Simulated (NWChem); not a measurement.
# Total energies of trans-dichloroethylene (C2H2Cl2)

```
C
C 1 1.3343
H 1 1.0918 2 123.16
H 2 1.0918 1 123.16 3 180.00
Cl 1 1.7357 3 114.86 2 180.00
Cl 2 1.7357 4 114.86 1 180.00
```
Charge 0, spin multiplicity 1.

Everything below was run with NWChem. Structure: optimised with B3LYP/def2-SVP, a minimum by its harmonic frequencies.

Basis set: cc-pVTZ (156 functions).

```tsv
method	total energy (Ha)	relative cost
RHF	-995.93250	1
MP2	-996.62958	3
B2PLYP	-997.52505	6
PBE	-997.37931	under 3
B3LYP	-997.88538	under 3
M06-2X	-997.79019	under 3
```

Total energies of different functionals aren't comparable as a measure of quality: only differences taken within one method are. Relative cost: rough, from shared machines, SCF included, RHF = 1.

The correlated methods keep 12 core orbitals frozen. B3LYP has NWChem's definition, with VWN1-RPA local correlation.
